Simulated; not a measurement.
# HfPt: one candidate structure, part 2 of 2

Where does HfPt go from the start given, tungsten carbide type (P-6m2, No. 187)?

DFT PBE, scalar-relativistic, plane waves, PAW. Earlier steps stand in the parts before.

## (4) The relaxation

Input file input.yaml:

```yaml
crystal:
  lattice:
    - [3.7101481486, 0.0, 0.0]
    - [-1.8550740743, 3.2130825485, 0.0]
    - [0.0, 0.0, 3.4648992588]
  atoms:
    - { symbol: Hf, position: [0.0, 0.0, 0.0] }
    - { symbol: Pt, position: [0.6666666667, 0.3333333333, 0.5] }
basis:
  ecutwfc: 420
kpoints:
  mp_grid: { grid: [18, 18, 16] }
hamiltonian:
  xc: pbe
scf:
  occupations: { method: gaussian, width: 0.1 }
output:
  forces: true
  stress: true
  eigenvalues: true
relax:
  adjacent_minimum: "off"
  f_tol: 0.01
  max_steps: 80
  cell: { stress_tol: 0.05 }
```

Run with:

```sh
$ dft run input.yaml --threads 1 --pin off --max-ram 2560MiB --backend cpu --events-out ev --progress --plain --runs-dir out
```

Output:

```text
Warning: RAYON_NUM_THREADS=1 ignored (pool sized by the plan → 1); use --threads N
Engine: dft, aarch64-unknown-linux-gnu
Pseudopotentials: kind: paw
Pseudopotential: Hf, paw, valence charge 26, recommended cutoff 420 eV (normal), Hf.paw
Pseudopotential: Pt, paw, valence charge 18, recommended cutoff 420 eV (normal), Pt.paw
Functional definition: PBE
  parameter kappa = 0.804
  parameter beta = 0.06672455060314922
  exchange = pbe_x(kappa = kappa, mu = beta*pi^2/3)
  correlation = pbe_c(beta = beta)
Crystal: 2 atoms, lattice volume = 41.305 Å³
Basis set: ecut = 420 eV, 827 PW (Γ), exchange–correlation on 50×50×48 points (8 copies of the dense FFT grid, shifted against one another)
Bands: 27, of which v1, the nominal top of the filled ones, is band 22 counted from 1 (21 counted from 0)
Symmetry: 12 space group operations
Space group: P-6m2 (ITA 187), of the structure as read, at distance tolerance 3.5e-5 Å
k-points: 333 of 5184 (time reversal used)
Non-local potential: Hf, projectors of the file, l = 0: 3, l = 1: 2, l = 2: 2, l = 3: 3
Non-local potential: Pt, projectors of the file, l = 0: 3, l = 1: 2, l = 2: 2, l = 3: 1
PAW form: soft (Blöchl's): semilocal exchange-correlation on the pseudo side does not see the compensation charge
PAW one-centre angular grid: Hf, 590 points (default); XC on 64 Gauss nodes
PAW one-centre angular grid: Pt, 590 points (default); XC on 64 Gauss nodes
Initial density: superposition of atomic densities (neutral atoms: chi_scale 0, normalization atom), corrected by the library's trained network
Initial wavefunctions: pseudopotential atomic-orbital guess
Functional: x = pbe(κ = 0.804, μ = 0.2195149727645171), c = pbe(β = 0.06672455060314922)
SCF iter   1: F=—  HF=-28246.059289 eV  |F-HF|=—  |Δ(HF+E_count)|=         —  Δρ=3.97e-3  dr2=5.13e-3  ethr=1.77e-3  ⟨swp⟩=5.1  Hψ=31737  notcnv=0
preconditioner: auto → Kerker (q_TF=auto, 2.757 Å⁻¹)  [metal: Δε(μ)=0.016 eV  Ē_g=15.001 eV  σ=0.100 eV  W_gap=0.09  n_scr=20 (ndim 8)  ℏωp=33.7 eV  f_vac=0.000  D(μ)=0.92/eV (n_scr^D=8)]
SCF iter   2: F=—  HF=-28246.060159 eV  |F-HF|=—  |Δ(HF+E_count)|=   8.70e-4  Δρ=2.22e-3  dr2=1.25e-3  ethr=1.17e-5  ⟨swp⟩=2.0  Hψ=13760  notcnv=0
SCF iter   3: F=—  HF=-28246.060571 eV  |F-HF|=—  |Δ(HF+E_count)|=   4.11e-4  Δρ=8.71e-4  dr2=2.88e-4  ethr=2.84e-6  ⟨swp⟩=1.0  Hψ=8724  notcnv=0
SCF iter   4: F=—  HF=-28246.060620 eV  |F-HF|=—  |Δ(HF+E_count)|=   4.96e-5  Δρ=2.47e-4  dr2=3.61e-5  ethr=6.54e-7  ⟨swp⟩=2.0  Hψ=14008  notcnv=0
SCF iter   5: F=—  HF=-28246.060619 eV  |F-HF|=—  |Δ(HF+E_count)|=   9.73e-7  Δρ=1.34e-4  dr2=8.78e-6  ethr=8.20e-8  ⟨swp⟩=2.1  Hψ=14184  notcnv=0
SCF iter   6: F=—  HF=-28246.060615 eV  |F-HF|=—  |Δ(HF+E_count)|=   4.49e-6  Δρ=5.92e-5  dr2=1.71e-6  ethr=2.00e-8  ⟨swp⟩=2.1  Hψ=12914  notcnv=0
SCF iter   7: F=—  HF=-28246.060614 eV  |F-HF|=—  |Δ(HF+E_count)|=   3.05e-7  Δρ=1.50e-5  dr2=1.18e-7  ethr=3.88e-9  ⟨swp⟩=2.1  Hψ=13905  notcnv=0
SCF iter   8: F=-28246.060614 eV  HF=-28246.060614 eV  |F-HF|=1.48e-9  |Δ(HF+E_count)|=  4.62e-10  Δρ=2.71e-6  dr2=4.70e-9  ethr=2.27e-10  ⟨swp⟩=6.4  Hψ=34286  notcnv=0
SCF 1 converged in 8 iterations: F = -28246.060614 eV  dr2 = 4.70e-9
relax step   1: F+E_penalty+E_count = -28246.06061446 eV  Δ(F+E_penalty+E_count) = +0.000e0 eV  max|allowed force component| = 1.480e-16 eV/Å  Δτ_max = 0.0000 Å  P = +0.095 GPa  Ω = 41.305 Å³  (8 SCF iters, dr2 threshold 1.00e-7 eV, accepted)
Crystal: 2 atoms, lattice volume = 41.442 Å³
Basis set: ecut = 420 eV, 851 PW (Γ), exchange–correlation on 50×50×48 points (8 copies of the dense FFT grid, shifted against one another)
Initial density: handed on by an earlier stage of this run
Initial wavefunctions: those handed on with the density
iter 1 solved again at ethr=1.71e-6 eV; its pass at ethr=3.10e-3 eV (dr2=7.51e-4 eV) is discarded
SCF iter   1: F=—  HF=-28246.061342 eV  |F-HF|=—  |Δ(HF+E_count)|=         —  Δρ=9.67e-4  dr2=3.97e-4  ethr=1.71e-6  ⟨swp⟩=2.7  Hψ=45261  notcnv=0
preconditioner: auto → Kerker (q_TF=auto, 2.756 Å⁻¹)  [metal: Δε(μ)=0.012 eV  Ē_g=15.010 eV  σ=0.100 eV  W_gap=0.07  n_scr=20 (ndim 8)  ℏωp=33.6 eV  f_vac=0.000  D(μ)=0.93/eV (n_scr^D=8)]
SCF iter   2: F=—  HF=-28246.061272 eV  |F-HF|=—  |Δ(HF+E_count)|=   6.99e-5  Δρ=5.76e-4  dr2=1.34e-4  ethr=9.02e-7  ⟨swp⟩=1.1  Hψ=9014  notcnv=0
SCF iter   3: F=—  HF=-28246.061235 eV  |F-HF|=—  |Δ(HF+E_count)|=   3.71e-5  Δρ=1.63e-4  dr2=2.03e-5  ethr=3.04e-7  ⟨swp⟩=2.0  Hψ=13425  notcnv=0
SCF iter   4: F=—  HF=-28246.061229 eV  |F-HF|=—  |Δ(HF+E_count)|=   6.35e-6  Δρ=6.76e-5  dr2=2.19e-6  ethr=4.61e-8  ⟨swp⟩=2.0  Hψ=14607  notcnv=0
SCF iter   5: F=—  HF=-28246.061228 eV  |F-HF|=—  |Δ(HF+E_count)|=   8.44e-7  Δρ=4.23e-5  dr2=7.46e-7  ethr=4.98e-9  ⟨swp⟩=2.0  Hψ=13133  notcnv=0
SCF iter   6: F=-28246.061228 eV  HF=-28246.061228 eV  |F-HF|=6.77e-10  |Δ(HF+E_count)|=   1.29e-7  Δρ=9.07e-6  dr2=3.91e-8  ethr=4.55e-10  ⟨swp⟩=3.0  Hψ=35074  notcnv=0
SCF 2 converged in 6 iterations: F = -28246.061228 eV  dr2 = 3.91e-8
relax step   2: F+E_penalty+E_count = -28246.06122759 eV  Δ(F+E_penalty+E_count) = -6.131e-4 eV  max|allowed force component| = 3.886e-16 eV/Å  Δτ_max = 0.0000 Å  P = -0.179 GPa  Ω = 41.442 Å³  energy of the carried Pulay correction = -4.472e-5 eV  (6 SCF iters, dr2 threshold 2.00e-7 eV, accepted)
Crystal: 2 atoms, lattice volume = 41.351 Å³
iter 1 solved again at ethr=9.07e-7 eV; its pass at ethr=3.10e-3 eV (dr2=3.99e-4 eV) is discarded
SCF iter   1: F=—  HF=-28246.061336 eV  |F-HF|=—  |Δ(HF+E_count)|=         —  Δρ=7.30e-4  dr2=3.64e-4  ethr=9.07e-7  ⟨swp⟩=2.0  Hψ=41232  notcnv=0
preconditioner: auto → Kerker (q_TF=auto, 2.757 Å⁻¹)  [metal: Δε(μ)=0.012 eV  Ē_g=15.020 eV  σ=0.100 eV  W_gap=0.07  n_scr=20 (ndim 8)  ℏωp=33.7 eV  f_vac=0.000  D(μ)=0.92/eV (n_scr^D=8)]
SCF iter   2: F=—  HF=-28246.061273 eV  |F-HF|=—  |Δ(HF+E_count)|=   6.29e-5  Δρ=2.62e-4  dr2=2.80e-5  ethr=8.27e-7  ⟨swp⟩=2.0  Hψ=10559  notcnv=0
SCF iter   3: F=—  HF=-28246.061265 eV  |F-HF|=—  |Δ(HF+E_count)|=   8.01e-6  Δρ=1.42e-4  dr2=9.99e-6  ethr=6.37e-8  ⟨swp⟩=2.0  Hψ=12202  notcnv=0
SCF iter   4: F=—  HF=-28246.061263 eV  |F-HF|=—  |Δ(HF+E_count)|=   2.46e-6  Δρ=6.78e-5  dr2=2.31e-6  ethr=2.27e-8  ⟨swp⟩=2.0  Hψ=15742  notcnv=0
SCF iter   5: F=—  HF=-28246.061262 eV  |F-HF|=—  |Δ(HF+E_count)|=   9.07e-7  Δρ=2.31e-5  dr2=3.15e-7  ethr=5.24e-9  ⟨swp⟩=2.0  Hψ=13738  notcnv=0
SCF iter   6: F=-28246.061262 eV  HF=-28246.061262 eV  |F-HF|=5.99e-8  |Δ(HF+E_count)|=   1.98e-8  Δρ=8.69e-6  dr2=3.10e-8  ethr=4.46e-10  ⟨swp⟩=4.1  Hψ=32454  notcnv=0
SCF 3 converged in 6 iterations: F = -28246.061262 eV  dr2 = 3.10e-8
relax step   3: F+E_penalty+E_count = -28246.06126197 eV  Δ(F+E_penalty+E_count) = -3.437e-5 eV  max|allowed force component| = 0.000e0 eV/Å  Δτ_max = 0.0000 Å  P = +0.230 GPa  Ω = 41.351 Å³  energy of the carried Pulay correction = -7.437e-6 eV  (6 SCF iters, dr2 threshold 1.96e-7 eV, rejected (line search))
Crystal: 2 atoms, lattice volume = 41.405 Å³
iter 1 solved again at ethr=2.61e-7 eV; its pass at ethr=3.10e-3 eV (dr2=1.15e-4 eV) is discarded
SCF iter   1: F=—  HF=-28246.061315 eV  |F-HF|=—  |Δ(HF+E_count)|=         —  Δρ=3.99e-4  dr2=1.12e-4  ethr=2.61e-7  ⟨swp⟩=2.0  Hψ=40830  notcnv=0
preconditioner: auto → Kerker (q_TF=auto, 2.756 Å⁻¹)  [metal: Δε(μ)=0.011 eV  Ē_g=15.013 eV  σ=0.100 eV  W_gap=0.06  n_scr=20 (ndim 8)  ℏωp=33.6 eV  f_vac=0.000  D(μ)=0.93/eV (n_scr^D=8)]
SCF iter   2: F=—  HF=-28246.061299 eV  |F-HF|=—  |Δ(HF+E_count)|=   1.67e-5  Δρ=1.41e-4  dr2=8.04e-6  ethr=2.54e-7  ⟨swp⟩=2.0  Hψ=10514  notcnv=0
SCF iter   3: F=—  HF=-28246.061294 eV  |F-HF|=—  |Δ(HF+E_count)|=   4.58e-6  Δρ=7.43e-5  dr2=2.60e-6  ethr=1.83e-8  ⟨swp⟩=2.0  Hψ=12464  notcnv=0
SCF iter   4: F=—  HF=-28246.061293 eV  |F-HF|=—  |Δ(HF+E_count)|=   5.23e-7  Δρ=3.30e-5  dr2=4.78e-7  ethr=5.91e-9  ⟨swp⟩=2.0  Hψ=15856  notcnv=0
SCF iter   5: F=—  HF=-28246.061293 eV  |F-HF|=—  |Δ(HF+E_count)|=   2.48e-7  Δρ=1.12e-5  dr2=7.20e-8  ethr=1.09e-9  ⟨swp⟩=2.0  Hψ=13711  notcnv=0
SCF iter   6: F=—  HF=-28246.061293 eV  |F-HF|=—  |Δ(HF+E_count)|=   2.55e-9  Δρ=4.65e-6  dr2=9.17e-9  ethr=1.64e-10  ⟨swp⟩=2.0  Hψ=13834  notcnv=0
SCF iter   7: F=—  HF=-28246.061293 eV  |F-HF|=—  |Δ(HF+E_count)|=   3.81e-9  Δρ=1.60e-6  dr2=1.81e-9  ethr=2.08e-11  ⟨swp⟩=2.0  Hψ=15382  notcnv=0
SCF iter   8: F=—  HF=-28246.061293 eV  |F-HF|=—  |Δ(HF+E_count)|=  6.48e-10  Δρ=3.43e-7  dr2=6.58e-11  ethr=4.12e-12  ⟨swp⟩=2.0  Hψ=13454  notcnv=0
SCF iter   9: F=-28246.061293 eV  HF=-28246.061293 eV  |F-HF|=1.46e-11  |Δ(HF+E_count)|=  5.09e-11  Δρ=8.92e-8  dr2=5.40e-12  ethr=1.00e-12  ⟨swp⟩=6.0  Hψ=43092  notcnv=0
SCF 4 converged in 9 iterations: F = -28246.061293 eV  dr2 = 5.40e-12
relax step   4: F+E_penalty+E_count = -28246.06129324 eV  Δ(F+E_penalty+E_count) = -6.564e-5 eV  max|allowed force component| = 1.480e-16 eV/Å  Δτ_max = 0.0000 Å  P = -0.005 GPa  Ω = 41.405 Å³  energy of the carried Pulay correction = -2.920e-5 eV  (9 SCF iters, accepted)
Initial wavefunctions: pseudopotential atomic-orbital guess (no wavefunctions were taken with the density)
iter 1 solved again at ethr=2.24e-8 eV; its pass at ethr=3.10e-3 eV (dr2=9.86e-6 eV) is discarded
SCF iter   1: F=—  HF=-28246.061319 eV  |F-HF|=—  |Δ(HF+E_count)|=         —  Δρ=3.38e-5  dr2=2.74e-8  ethr=2.24e-8  ⟨swp⟩=3.5  Hψ=58434  notcnv=0
preconditioner: auto → Kerker (q_TF=auto, 2.756 Å⁻¹)  [metal: Δε(μ)=0.010 eV  Ē_g=15.014 eV  σ=0.100 eV  W_gap=0.06  n_scr=20 (ndim 8)  ℏωp=33.6 eV  f_vac=0.000  D(μ)=0.93/eV (n_scr^D=8)]
SCF iter   2: F=—  HF=-28246.061320 eV  |F-HF|=—  |Δ(HF+E_count)|=   1.72e-6  Δρ=1.71e-5  dr2=6.79e-9  ethr=6.24e-11  ⟨swp⟩=2.1  Hψ=15479  notcnv=0
SCF iter   3: F=—  HF=-28246.061321 eV  |F-HF|=—  |Δ(HF+E_count)|=   4.30e-7  Δρ=3.73e-6  dr2=6.01e-10  ethr=1.54e-11  ⟨swp⟩=2.0  Hψ=16269  notcnv=0
SCF iter   4: F=—  HF=-28246.061321 eV  |F-HF|=—  |Δ(HF+E_count)|=   1.92e-8  Δρ=8.03e-7  dr2=5.75e-11  ethr=1.37e-12  ⟨swp⟩=2.1  Hψ=16019  notcnv=0
SCF iter   5: F=-28246.061321 eV  HF=-28246.061321 eV  |F-HF|=7.28e-12  |Δ(HF+E_count)|=  5.02e-10  Δρ=1.16e-7  dr2=2.71e-12  ethr=1.00e-12  ⟨swp⟩=5.2  Hψ=39757  notcnv=0
SCF 5 converged in 5 iterations: F = -28246.061321 eV  dr2 = 2.71e-12
relax step   5: F+E_penalty+E_count = -28246.06132085 eV  Δ(F+E_penalty+E_count) = -2.762e-5 eV  max|allowed force component| = 1.110e-16 eV/Å  Δτ_max = 0.0000 Å  P = -0.005 GPa  Ω = 41.405 Å³  stress off target by 2.00e-2 GPa  SCF on the basis re-selected at this cell (its energy is not comparable with the rows above)  (5 SCF iters)
basis re-selected at this cell: Δ(F+E_penalty+E_count) = -2.762e-5 eV, ΔP = -0.000 GPa vs the last step (what re-selecting the basis moved, of the pressure what is left beyond the Pulay correction that the steps carried, after the strain that the cell walked since its last selection, with what the two solves' SCF thresholds leave and, on support functions, any second-order correction that the steps lacked; it is no measure of the basis error at this ecutwfc). This SCF's stress stands 2.00e-2 GPa from its target on what of the cell is left free (relax.cell.stress_tol is 5.00e-2 GPa) and its largest allowed force component is 1.11e-16 eV/Å (relax.f_tol is 1.00e-2 eV/Å): within both
SCF converged after 5 iterations
Free energy (F): -28246.061321 eV
Harris-Foulkes:  -28246.061321 eV  (|F-HF|=7.28e-12)
Internal energy: -28246.056692 eV  (E = F + TS)
E sigma→0 (E₀):  -28246.059006 eV
Entropy (-TS):   -0.004629 eV (-2.314 meV/atom)
Fermi energy:    19.165533 eV
--- Per-component energies (eV) ---
  E_band       = -209.915430
  E_kinetic    = 1061.066371
  E_local      = -7219.835224  (includes V_loc(G=0)·N_el)
  E_nonlocal   = -1045.213879
  E_hartree    = 3215.527918
  E_xc         = -562.341820
  E_vxc        = -569.544700  (∫ρ·V_xc dr)
  E_paw        = -16381.954290  (= ΣΔE_a)
  E_vpaw       = 1132.555974  (= ΣTr[D̂ρ^β])
  E_aug_tail   = 0.000199  (compensation charges beyond the density's cutoff)
  E_ewald      = -7313.305967
  E_smearing   = -0.004629  (= −TS)
  E_closure    = -0.000000  (closes the sum)
  Σ components = -28246.061321   (vs F -28246.061321, Δ=0.00e0)
--- Forces (eV/Å), atoms counted from 1 ---
  atom   1  Hf     0.00000000     0.00000000     0.00000000
  atom   2  Pt     0.00000000    -0.00000000    -0.00000000
  max |Σ_I F_I| component: 1.48e-16 eV/Å
--- Stress (GPa, compression-positive) ---
        0.002783       0.000000       0.000000
       -0.000000       0.002783       0.000000
        0.000000       0.000000      -0.020045
  P = ⅓ Tr σ = -0.0048 GPa (-0.048 kbar)
--- Band table (eV; the first three rows and the last of 333) ---
  k-point 0: bands = ["-79.5510", "-43.3924", "-33.8020", "-33.7620", "-33.7620", "-11.9885", "-11.9885", "-11.9440", "6.6412", "6.6504", "6.6504", "6.6582", "6.6582", "6.6604", "6.6702", "10.9106", "13.7329", "15.5650", "15.5650", "15.7277", "15.7277", "19.5511", "19.5511", "20.3188", "22.8814", "22.8814", "25.8629"]
  k-point 1: bands = ["-79.5510", "-43.3922", "-33.8025", "-33.7619", "-33.7619", "-11.9880", "-11.9880", "-11.9524", "6.6415", "6.6511", "6.6511", "6.6585", "6.6585", "6.6594", "6.6702", "10.9863", "13.7825", "15.4117", "15.4117", "15.8135", "15.8135", "19.6041", "19.6041", "20.3324", "22.9355", "22.9355", "25.4899"]
  k-point 2: bands = ["-79.5509", "-43.3917", "-33.8041", "-33.7617", "-33.7617", "-11.9868", "-11.9868", "-11.9763", "6.6424", "6.6530", "6.6530", "6.6566", "6.6594", "6.6594", "6.6702", "11.2107", "13.9258", "15.1823", "15.1823", "15.8446", "15.8446", "19.7762", "19.7762", "20.3477", "23.0729", "23.0729", "24.6716"]
  k-point 332: bands = ["-79.5504", "-43.3815", "-33.8217", "-33.7683", "-33.7664", "-12.1231", "-12.0618", "-12.0411", "6.6442", "6.6494", "6.6604", "6.6614", "6.6632", "6.6650", "6.6655", "14.6202", "15.1265", "15.7625", "15.8293", "15.8645", "17.0543", "17.6002", "18.4267", "19.9126", "22.2134", "23.2319", "25.4676"]
--- Relaxed structure (4 steps of the walk, 3 accepted, 1 SCFs on fresh bases) ---
  F+E_penalty+E_count = -28246.06132085 eV   max|allowed force component| = 1.110e-16 eV/Å   (the final SCF, on the basis selected at the relaxed cell)
  cell:  # Å, volume = 41.4049 Å³
    - [3.7288206256665966, 0.0, 0.0]
    - [-1.8644103128332983, 3.229253387982658, 0.0]
    - [0.0, 0.0, 3.4385726420104104]
  atoms:
    - { symbol: Hf, position: [-2.775557561562891e-17, 3.8361764623349204e-33, 0.0] }
    - { symbol: Pt, position: [0.6666666666666666, 0.3333333333333333, 0.5000000000000001] }
```

It took 3.5 min on 1 thread of Arm Neoverse V1, shared host; peak memory 0.61 GiB.

Relaxation path:

| step | E - E(step 1) (eV/cell) | largest force component (eV/Å) | pressure (GPa) | volume (Å³) |
| --- | --- | --- | --- | --- |
| 1 | 0.0000 | 0.0000 | 0.10 | 41.31 |
| 2 | -0.0006 | 0.0000 | -0.18 | 41.44 |
| 3 | -0.0006 | 0.0000 | 0.23 | 41.35 |
| 4 | -0.0007 | 0.0000 | 0.00 | 41.40 |
| 5 | -0.0007 | 0.0000 | 0.00 | 41.40 |

Step 1 is the start. Step 5 repeats the geometry before it on a plane-wave basis chosen anew for that cell, so its energy need not be comparable with the rows above. Step 3 was tried and not accepted.

|  | before | after | change |
| --- | --- | --- | --- |
| a (Å) | 3.710 | 3.729 | +0.5 % |
| b (Å) | 3.710 | 3.729 | +0.5 % |
| c (Å) | 3.465 | 3.439 | -0.8 % |
| volume (Å³/atom) | 20.65 | 20.70 | +0.2 % |
| shortest distance (Å) | 2.755 | 2.755 | 0.0 % |
| space group (0.01 Å) | P-6m2 | P-6m2 | same |

The run keeps the 12 symmetry operations of the start, so it could not have lowered the symmetry.

## (5) Variant: mp_grid.grid [27, 27, 24]

Input file input.yaml:

```yaml
crystal:
  lattice:
    - [3.7288206257, 0.0, 0.0]
    - [-1.8644103128, 3.229253388, 0.0]
    - [0.0, 0.0, 3.438572642]
  atoms:
    - { symbol: Hf, position: [0.0, 0.0, 0.0] }
    - { symbol: Pt, position: [0.6666666667, 0.3333333333, 0.5] }
basis:
  ecutwfc: 420
kpoints:
  mp_grid: { grid: [27, 27, 24] }
hamiltonian:
  xc: pbe
scf:
  occupations: { method: gaussian, width: 0.1 }
output:
  forces: true
  eigenvalues: true
  stress: true
```

Run with:

```sh
$ dft run input.yaml --threads 1 --pin off --max-ram 2560MiB --backend cpu --events-out ev --progress --plain --runs-dir out
```

Output, cut to the lines that bear on the results:

```text
Warning: RAYON_NUM_THREADS=1 ignored (pool sized by the plan → 1); use --threads N
[...]
Pseudopotentials: kind: paw
Pseudopotential: Hf, paw, valence charge 26, recommended cutoff 420 eV (normal), Hf.paw
Pseudopotential: Pt, paw, valence charge 18, recommended cutoff 420 eV (normal), Pt.paw
Functional definition: PBE
[...]
Crystal: 2 atoms, lattice volume = 41.405 Å³
Basis set: ecut = 420 eV, 851 PW (Γ), exchange–correlation on 50×50×48 points (8 copies of the dense FFT grid, shifted against one another)
Bands: 27, of which v1, the nominal top of the filled ones, is band 22 counted from 1 (21 counted from 0)
Symmetry: 12 space group operations
Space group: P-6m2 (ITA 187), of the structure as read, at distance tolerance 3.5e-5 Å
k-points: 975 of 17496 (time reversal used)
[...]
SCF iter   1: F=—  HF=-28246.061042 eV  |F-HF|=—  |Δ(HF+E_count)|=         —  Δρ=3.94e-3  dr2=4.96e-3  ethr=1.77e-3  ⟨swp⟩=5.2  Hψ=93115  notcnv=0
[...]
SCF iter   8: F=-28246.062395 eV  HF=-28246.062395 eV  |F-HF|=5.05e-9  |Δ(HF+E_count)|=   2.45e-8  Δρ=3.26e-6  dr2=4.70e-9  ethr=1.10e-10  ⟨swp⟩=4.2  Hψ=89751  notcnv=0
[...]
SCF converged after 8 iterations
Free energy (F): -28246.062395 eV
[...]
E sigma→0 (E₀):  -28246.060498 eV
Entropy (-TS):   -0.003795 eV (-1.897 meV/atom)
Fermi energy:    19.155845 eV
[...]
--- Forces (eV/Å), atoms counted from 1 ---
  atom   1  Hf     0.00000000     0.00000000     0.00000000
  atom   2  Pt     0.00000000    -0.00000000    -0.00000000
[...]
--- Stress (GPa, compression-positive) ---
       -0.041715       0.000000       0.000000
        0.000000      -0.041715       0.000000
        0.000000       0.000000       0.166539
  P = ⅓ Tr σ = 0.0277 GPa (0.277 kbar)
--- Band table (eV; the first three rows and the last of 975) ---
  k-point 0: bands = ["-79.5485", "-43.3953", "-33.7974", "-33.7606", "-33.7606", "-11.9911", "-11.9911", "-11.9467", "6.6385", "6.6478", "6.6478", "6.6555", "6.6555", "6.6578", "6.6674", "10.9111", "13.7354", "15.5654", "15.5654", "15.7299", "15.7299", "19.5505", "19.5505", "20.3187", [...]
[...]
```

It took 2 min on 1 thread of Arm Neoverse V1, shared host; peak memory 1.1 GiB.

```tsv
run	ending	energy change	pressure (GPa)	gap (eV)	force (eV/Å)	cycles	time
step 4	converged	0	0.0	0.00	0.00	-	3.5 min
variant	converged	-0.5 meV/atom	0.0	0.00	0.00	8	2 min
```

Changing the k-point mesh moves the energy by -0.5 meV/atom. The energy is not variational in the mesh, so the sign tells nothing.

## (6) Results

This closing draws on all 2 parts. Changes of volume or cell count from the first structure of part 1.

Formation energies count from the elements, computed with the same settings in runs not shown here.

```
                          quantity                                                                       value
                              cell  a = 3.729 Å, b = 3.729 Å, c = 3.439 Å, α = 90.00°, β = 90.00°, γ = 120.00°
                       space group                                                             P-6m2 (No. 187)
                            volume                                                               20.70 Å³/atom
                   gap on the mesh                                                                none (metal)
formation energy from the elements                                                              -0.840 eV/atom
```

The space group stayed P-6m2, and from the first guess the volume went from 17.63 to 20.70 Å³/atom. With -0.84 eV/atom it lies under the elements, which doesn't yet make it stable against other compounds of them. Spin-orbit coupling is left out for Hf, Pt.
